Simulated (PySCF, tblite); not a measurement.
# C₄H₁₃FGaN: geometry, infrared bands and NMR shifts

What infrared bands and NMR shifts should C₄H₁₃FGaN (`C[C](C)(C)[Ga@@H-]([NH3+])[F]`) show?

The runs use tblite 0.8.0 and PySCF 2.14.0, with density-fitted response routines of our own; the level of theory stands in each step. All values are computed, except where a source is named. Atoms count from 0, in the outputs and in this text.

## Step 1: The starting structure

20 atoms, charge 0, multiplicity 1; geometry from: force field or distance geometry start.

Bonds of the start (Å): C0–C1 1.51, C1–C2 1.51, C1–C3 1.50, C1–Ga4 1.99, Ga4–N5 1.90, Ga4–F6 1.81, C0–H7 1.09, C0–H8 1.10, C0–H9 1.13, C2–H10 1.09, C2–H11 1.10, C2–H12 1.13, C3–H13 1.11, C3–H14 1.12, C3–H15 1.08, Ga4–H16 1.62, N5–H17 1.05, N5–H18 1.06, N5–H19 1.04.

## Step 2: Optimising the geometry with GFN2-xTB

The job: settings as JSON, then the geometry in Å.

```
{"job": {"kind": "relax", "xc": "GFN2-xTB", "basis": "xTB"}, "charge": 0, "multiplicity": 1}
C     -1.017100    -0.671200     1.373400
C     -0.584000     0.049200     0.117800
C     -1.483400     1.237300    -0.093800
C     -0.808300    -0.872400    -1.048600
Ga     1.288100     0.692200     0.294200
N      2.549300    -0.395900    -0.623300
F      1.334900     2.409100    -0.264500
H     -0.769700    -1.734000     1.308300
H     -0.553000    -0.195700     2.252000
H     -2.140500    -0.592100     1.486900
H     -1.218200     2.088100     0.540600
H     -1.504100     1.547100    -1.153900
H     -2.532700     0.924000     0.194100
H     -1.856700    -0.703500    -1.378200
H     -0.791700    -1.933600    -0.698600
H     -0.094700    -0.753200    -1.850300
H      1.667800     0.648500     1.865800
H      2.532800    -1.396500    -0.302000
H      3.510700    -0.027500    -0.364000
H      2.465200    -0.309400    -1.659200
```

Run with:

```console
$ OMP_NUM_THREADS=1 python probes_run.py task.json out
```

This one command runs all jobs of the session in turn.

Output:

```text
step      E/eV     max force
  0    -654.91012    2.763
  1    -655.23225    1.960
  2    -655.38176    1.140
  3    -655.48160    0.687
  4    -655.58055    0.706
  5    -655.63310    0.593
  6    -655.67085    0.576
  7    -655.70109    0.553
  8    -655.72770    0.428
  9    -655.74252    0.280
 10    -655.75446    0.279
 11    -655.77129    0.321
 12    -655.78767    0.405
 13    -655.79998    0.457
 14    -655.81125    0.379
 15    -655.82517    0.279
 16    -655.83913    0.321
 17    -655.85232    0.368
 18    -655.86373    0.404
 19    -655.87310    0.293
 20    -655.88413    0.420
 21    -655.89922    0.487
 22    -655.91755    0.469
 23    -655.93819    0.466
 24    -655.95648    0.293
 25    -655.96995    0.380
 26    -655.97987    0.237
 27    -655.98520    0.204
 28    -655.98875    0.157
 29    -655.99237    0.242
 30    -655.99636    0.195
 31    -656.00053    0.198
 32    -656.00320    0.156
 33    -656.00625    0.196
 34    -656.00954    0.215
 35    -656.01330    0.144
 36    -656.01585    0.116
 37    -656.01732    0.107
 38    -656.01841    0.091
 39    -656.01959    0.097
 40    -656.02061    0.102
 41    -656.02115    0.069
 42    -656.02142    0.039
 43    -656.02166    0.037
 44    -656.02196    0.045
 45    -656.02235    0.050
 46    -656.02273    0.048
 47    -656.02313    0.050
 48    -656.02353    0.046
 49    -656.02384    0.032
 50    -656.02403    0.030
 51    -656.02420    0.031
 52    -656.02441    0.041
 53    -656.02466    0.044
 54    -656.02488    0.034
 55    -656.02505    0.026
 56    -656.02520    0.028
 57    -656.02538    0.035
 58    -656.02557    0.038
 59    -656.02570    0.026
 60    -656.02578    0.024
 61    -656.02585    0.022
 62    -656.02594    0.027
 63    -656.02603    0.026
 64    -656.02612    0.029
 65    -656.02619    0.025
 66    -656.02628    0.025
 67    -656.02640    0.032
 68    -656.02656    0.033
 69    -656.02671    0.037
 70    -656.02683    0.030
 71    -656.02693    0.021
 72    -656.02701    0.021
 73    -656.02707    0.017
 74    -656.02712    0.016
 75    -656.02719    0.021
 76    -656.02728    0.023
 77    -656.02738    0.021
 78    -656.02746    0.021
 79    -656.02753    0.024
 80    -656.02766    0.029
 81    -656.02790    0.048
 82    -656.02830    0.058
 83    -656.02869    0.057
 84    -656.02895    0.040
 85    -656.02910    0.027
 86    -656.02921    0.028
 87    -656.02933    0.025
 88    -656.02942    0.014
 89    -656.02946    0.016
 90    -656.02950    0.017
 91    -656.02954    0.014
 92    -656.02959    0.019
 93    -656.02963    0.018
 94    -656.02966    0.014
 95    -656.02970    0.016
 96    -656.02975    0.017
 97    -656.02980    0.025
 98    -656.02986    0.022
 99    -656.02990    0.013
100    -656.02991    0.007
```

Step by step: (not every step is listed)

```csv
step,energy from step 0 (eV),largest force (eV/Å)
0,0.0000,2.7635
1,-0.3221,1.9597
2,-0.4716,1.1395
3,-0.5715,0.6870
4,-0.6704,0.7059
5,-0.7230,0.5931
6,-0.7607,0.5760
7,-0.7910,0.5534
8,-0.8176,0.4281
16,-0.9290,0.3207
24,-1.0464,0.2933
32,-1.0931,0.1562
40,-1.1105,0.1021
48,-1.1134,0.0459
56,-1.1151,0.0283
64,-1.1160,0.0286
72,-1.1169,0.0214
80,-1.1175,0.0287
88,-1.1193,0.0144
95,-1.1196,0.0163
96,-1.1196,0.0169
97,-1.1197,0.0249
98,-1.1197,0.0223
99,-1.1198,0.0128
100,-1.1198,0.0071
```

Distances of close pairs at the start and the end, largest changes first:

```csv
bond,before (Å),after (Å),change (Å)
Ga4–N5,1.902,2.242,+0.340
C1–Ga4,1.987,2.075,+0.088
Ga4–H16,1.617,1.567,-0.051
N5–H18,1.062,1.019,-0.043
C0–H9,1.132,1.092,-0.040
C2–H12,1.132,1.092,-0.040
N5–H17,1.051,1.016,-0.035
C1–C3,1.503,1.530,+0.026
```

The next job starts from the end point, and lists it.

## Step 3: Harmonic vibrations with GFN2-xTB

The job: settings as JSON, then the geometry in Å.

```
{"job": {"kind": "ir", "xc": "GFN2-xTB", "basis": "xTB"}, "charge": 0, "multiplicity": 1}
C     -1.156709    -0.665080     1.431416
C     -0.729041     0.103886     0.182247
C     -1.663805     1.296480    -0.034451
C     -0.807480    -0.808383    -1.042997
Ga     1.212087     0.780084     0.464973
N      2.624245    -0.576342    -0.626154
F      1.863853     2.042556    -0.608750
H     -0.508493    -1.527734     1.592316
H     -1.088153    -0.024054     2.312492
H     -2.185786    -1.018141     1.339774
H     -1.664046     1.947148     0.842327
H     -1.332061     1.883393    -0.893118
H     -2.687315     0.961653    -0.218489
H     -1.838335    -1.113406    -1.234105
H     -0.207305    -1.708542    -0.895887
H     -0.441425    -0.282615    -1.927425
H      1.962826     0.841593     1.838874
H      2.760168    -1.562825    -0.425416
H      3.509115    -0.089157    -0.493342
H      2.372511    -0.469836    -1.607322
```

Output:

```text
mode    cm-1     km/mol
  1      17.8      5.78
  2      69.6      7.85
  3      79.0      1.59
  4      83.7      1.95
  5     136.3     16.42
  6     169.6      3.40
  7     191.0      6.04
  8     218.8      0.17
  9     246.2     19.08
 10     253.5     11.78
 11     257.8     23.31
 12     282.5      0.97
 13     350.6     30.38
 14     374.1      1.48
 15     380.9     18.02
 16     398.6     38.61
 17     431.9    108.90
 18     468.7    149.09
 19     508.4      0.82
 20     538.9    249.39
 21     847.5      1.99
 22     957.2      0.05
 23     964.5      1.16
 24     966.5      0.88
 25    1022.1      2.46
 26    1026.0      2.48
 27    1185.3     64.62
 28    1205.2    227.70
 29    1213.6      7.36
 30    1221.7      3.29
 31    1394.4      1.23
 32    1398.7      1.61
 33    1417.6      1.01
 34    1478.1     22.71
 35    1483.6      2.49
 36    1485.0      3.16
 37    1486.8      1.20
 38    1493.7     43.85
 39    1497.7      5.94
 40    1501.4      3.39
 41    1503.8      5.91
 42    1588.0    650.91
 43    2961.1     15.37
 44    2964.6     20.52
 45    2968.1     23.03
 46    2971.8     66.68
 47    2973.1     60.35
 48    2976.1     79.71
 49    2979.6     92.67
 50    2982.3     28.69
 51    2986.9     37.29
 52    3357.9     38.69
 53    3367.1     15.09
 54    3406.7      7.20
```

Which atoms move in the most intense modes:

```csv
cm⁻¹,km/mol,atoms
432,108.9,"F6 66 %, Ga4 18 %"
469,149.1,"H16 59 %, H19 18 %"
539,249.4,H16 82 %
1205,227.7,"H18 27 %, H19 26 %, H17 22 %, N5 14 %"
1588,650.9,H16 97 %
2972,66.7,"H8 36 %, H9 28 %, H15 21 %"
2976,79.7,"H9 21 %, H11 15 %, H7 14 %, H13 13 %"
2980,92.7,"H13 35 %, H15 16 %, H10 15 %, H14 14 %"
```

## Step 4: NMR shieldings: PBE0/pcSseg-1

The job, as its differences from that of step 3:

```diff
@@ -1,2 +1,2 @@
-{"job": {"kind": "ir", "xc": "GFN2-xTB", "basis": "xTB"}, "charge": 0, "multiplicity": 1}
+{"job": {"kind": "nmr", "xc": "PBE0", "basis": "pcSseg-1"}, "charge": 0, "multiplicity": 1}
 C     -1.156709    -0.665080     1.431416
```

With the program's defaults for keys left out, this is: GIAO PBE0/pcSseg-1 NMR shielding, non-relativistic, gas phase.

Output:

```text
coarse grid: 70696 points
cycle   1  E = -2238.7462685161  dE = -3.106e-01  |g| = 1.191e+00  |ddm| = 3.788e+00
cycle   2  E = -2238.5161803411  dE =  2.301e-01  |g| = 1.717e+00  |ddm| = 1.822e+00
cycle   3  E = -2238.9135975760  dE = -3.974e-01  |g| = 2.273e-01  |ddm| = 1.260e+00
cycle   4  E = -2238.9209202622  dE = -7.323e-03  |g| = 7.377e-02  |ddm| = 1.755e-01
cycle   5  E = -2238.9216627640  dE = -7.425e-04  |g| = 1.515e-02  |ddm| = 5.788e-02
cycle   6  E = -2238.9217137776  dE = -5.101e-05  |g| = 4.443e-03  |ddm| = 1.777e-02
cycle   7  E = -2238.9217180091  dE = -4.231e-06  |g| = 1.022e-03  |ddm| = 4.258e-03
final grid: 150560 points
cycle   8  E = -2238.9217917700  dE = -5.538e-08  |g| = 1.275e-03  |ddm| = 3.285e-03
cycle   9  E = -2238.9217914768  dE =  2.931e-07  |g| = 1.731e-03  |ddm| = 2.813e-03
cycle  10  E = -2238.9217921315  dE = -6.546e-07  |g| = 1.167e-04  |ddm| = 1.550e-03
cycle  11  E = -2238.9217921349  dE = -3.444e-09  |g| = 2.954e-05  |ddm| = 1.642e-04
cycle  12  E = -2238.9217921350  dE = -9.777e-11  |g| = 4.966e-06  |ddm| = 1.935e-05
converged SCF energy = -2238.9217921350

GIAO shielding tensors (ppm)
atom      isotropic    diamagn.    paramagn.     s11        s22        s33       span
  0 C      154.820     247.780     -92.961    140.205    140.937    183.318     43.113
  1 C      157.072     248.605     -91.533    150.039    154.910    166.268     16.229
  2 C      156.739     247.512     -90.773    139.464    145.738    185.017     45.553
  3 C      155.038     249.284     -94.247    137.160    144.266    183.688     46.528
  4 Ga    1501.908    2639.146   -1137.237   1301.873   1460.640   1743.211    441.338
  5 N      235.045     317.318     -82.273    223.602    229.700    251.834     28.232
  6 F      378.720     479.033    -100.313    311.856    382.626    441.678    129.822
  7 H       30.498      31.784      -1.286     25.938     28.876     36.679     10.741
  8 H       30.170      31.180      -1.009     25.855     28.059     36.597     10.742
  9 H       30.840      31.193      -0.353     27.544     28.065     36.912      9.368
 10 H       30.295      30.906      -0.611     25.915     28.148     36.822     10.907
 11 H       30.026      31.039      -1.013     25.027     28.923     36.128     11.101
 12 H       30.963      31.031      -0.067     27.579     28.183     37.127      9.548
 13 H       30.812      32.000      -1.188     27.350     28.164     36.922      9.572
 14 H       30.674      33.279      -2.605     26.138     29.685     36.200     10.061
 15 H       30.171      32.724      -2.553     25.754     28.993     35.765     10.011
 16 H       26.684      29.434      -2.750     20.456     21.368     38.228     17.772
 17 H       30.049      30.209      -0.160     23.335     25.646     41.165     17.830
 18 H       29.630      28.309       1.320     23.027     26.433     39.429     16.402
 19 H       29.736      30.933      -1.197     24.127     27.144     37.938     13.810
```

Run time: 87 s. Hardware: 1 thread of Arm Neoverse N1, shared host; peak memory 1 GiB.

The references, computed at this level on geometries of the same kind, shield at (ppm): ¹H TMS 31.72, ¹³C TMS 186.9, ¹⁹F CFCl3 170.9, ¹⁵N NH3 267.7. Their shielding less the atom's gives the shift. The references are single molecules in the gas phase, so shifts against H2O, NH3, PH3, H3PO4 or CFCl3 are not on the usual liquid scales and can be off by tens of ppm. Atoms listed in one row are averaged.

```csv
atoms,environment,σ (ppm),δ (ppm)
"C0, C2, C3",methyl carbon,155.5,31.4
C1,fully substituted sp3 carbon bonded to Ga,157.1,29.9
H16,"hydrogen on a Ga bonded to C, F, N",26.68,5.03
"H17, H18, H19",hydrogen on a donor nitrogen of a Lewis adduct,29.80,1.91
"H7, H8, H9, H10, H11 and 4 more",hydrogen on a methyl carbon,30.49,1.22
Ga4,"Ga bonded to C, F, N, H",1502,–
N5,donor nitrogen of a Lewis adduct,235.0,32.7
F6,fluorine bonded to Ga,378.7,-207.8
```

Charges from the same density, by scheme (e):

```csv
atoms,Mulliken,IAO,Hirshfeld,ESP fit
"C0, C2, C3",-0.16,-0.40,-0.13,-0.52
C1,-0.87,-0.20,-0.07,0.43
Ga4,0.95,0.76,0.41,0.67
N5,-0.50,-0.60,-0.18,-0.79
F6,-0.54,-0.58,-0.35,-0.48
```

Mayer bond orders: C0–C1 1.01, C1–C2 1.02, C1–C3 1.01, C1–Ga4 0.71, Ga4–N5 0.27, Ga4–F6 0.77.

The fields below are evaluated on a grid from the run's orbitals.

Frontier orbitals at PBE0/pcSseg-1, with the share of their density that lies nearest to each atom:

```csv
orbital,energy (eV),lies on
HOMO,-6.66,C1 35 %; H16 16 %; Ga4 16 %
LUMO,0.17,"H17 28 %; H18, H19 about 16 % each; N5 9 %"
```

ELF in a plane through or near 6 of the atoms.

Values, 10 rows by 14 columns:
```
0.00 0.00 0.00 0.00 0.00 0.00 0.00 0.00 0.00 0.00 0.00 0.00 0.00 0.00
0.00 0.00 0.00 0.00 0.00 0.00 0.00 0.00 0.00 0.00 0.00 0.00 0.00 0.00
0.00 0.00 0.00 0.00 0.24 0.38 0.08 0.00 0.14 0.88 0.26 0.00 0.00 0.00
0.00 0.00 0.00 0.01 0.57 0.78 0.20 0.04 0.58 1.00 0.65 0.01 0.00 0.00
0.00 0.00 0.22 0.30 0.04 0.16 0.16 0.37 0.67 0.22 0.86 0.33 0.00 0.00
0.00 0.00 0.07 0.51 0.89 0.10 0.05 0.44 0.39 0.58 0.99 0.60 0.00 0.00
0.00 0.00 0.04 0.81 0.97 0.04 0.34 0.37 0.64 0.11 0.03 0.01 0.00 0.00
0.00 0.00 0.00 0.01 0.02 0.01 0.20 0.41 0.99 0.99 0.04 0.00 0.00 0.00
0.00 0.00 0.00 0.00 0.00 0.00 0.03 0.03 0.26 0.23 0.00 0.00 0.00 0.00
0.00 0.00 0.00 0.00 0.00 0.00 0.00 0.00 0.00 0.00 0.00 0.00 0.00 0.00
```
The map spans 12.2 Å across and 9.3 Å up, centred on the molecule. Atoms in the plane (x, y in Å): C2 (1.8, 0.7), C3 (0.5, -1.4), H10 (2.0, 1.7), H12 (2.7, 0.1), H13 (1.4, -1.9), H19 (-2.7, -0.7).

log10 of the density (e/Å³) in the same plane.

Ten even steps from ' ' (-4.0) to '@' (1.1):
```
                                                        
                                                        
              ....::::::::..    ........                
            ..::--======--::..::::----::::..            
            ::--++++**++==--::----======--::..          
          ..--++**######**++====++******++--::          
          ::--++**%%%%##**++++++**##%%##++==::..        
      ..::====++**########**++**##%%%%##**==--..        
      ::--++++++++************####@@%%##**++==::        
      ::==++********++++******####%%%%%%##**==::        
      ::==++**####**++++++**######****##**++==::        
      ::--++**%%%%**++==++**######**++++++==--..        
      ..--==**####**====**##%%%%##**++====--::..        
        ::--========--==**##%%%%%%##**==--::..          
          ::::----::--==++**########**==--..            
                  ..::--====++++++++==--::..            
                    ..::------======--::..              
                      ....::::::::::::..                
                                                        
                                                        
```
The map spans 12.2 Å across and 9.3 Å up, centred on the molecule. Atoms in the plane (x, y in Å): C2 (1.8, 0.7), C3 (0.5, -1.4), H10 (2.0, 1.7), H12 (2.7, 0.1), H13 (1.4, -1.9), H19 (-2.7, -0.7).

On the surface of density 0.002 e/bohr³ the electrostatic potential runs from -2.01 V near F6 to 2.30 V near H17.

## Step 5: Outcome

| quantity | value |
| --- | --- |
| strongest single infrared mode (GFN2-xTB) | 1588 cm⁻¹, 651 km/mol |
| zero-point energy (GFN2-xTB) | 101.1 kcal/mol |
| ¹³C shifts against TMS (PBE0/pcSseg-1, means over atoms taken as alike) | 31.4, 29.9 ppm |
| ¹H shifts against TMS (PBE0/pcSseg-1, means over atoms taken as alike) | 5.03, 1.91, 1.22 ppm |
| ¹⁵N shifts against NH3 (PBE0/pcSseg-1) | 32.7 ppm |
| ¹⁹F shifts against CFCl3 (PBE0/pcSseg-1) | -207.8 ppm |
| shieldings of Ga (PBE0/pcSseg-1) | Ga4 1501.9 ppm |
| surface potential, least and greatest | -2.01 V and 2.30 V |

**Reading.** Over 100 steps the energy fell by 1.120 eV; of the close pairs, Ga4–N5 changed most, 1.902 to 2.242 Å. No mode is imaginary among the 54: a minimum at this level. The strongest single mode, at 1588 cm⁻¹, moves mainly H16. Unscaled tight-binding wavenumbers are off by several per cent, some by more. Its intensities can rank the bands wrongly. At PBE0/pcSseg-1: The largest span, 441 ppm, is at Ga4, where the paramagnetic term is -1137 ppm. Spin-orbit coupling is left out, which matters for shieldings and couplings at and beside the heavy atoms.
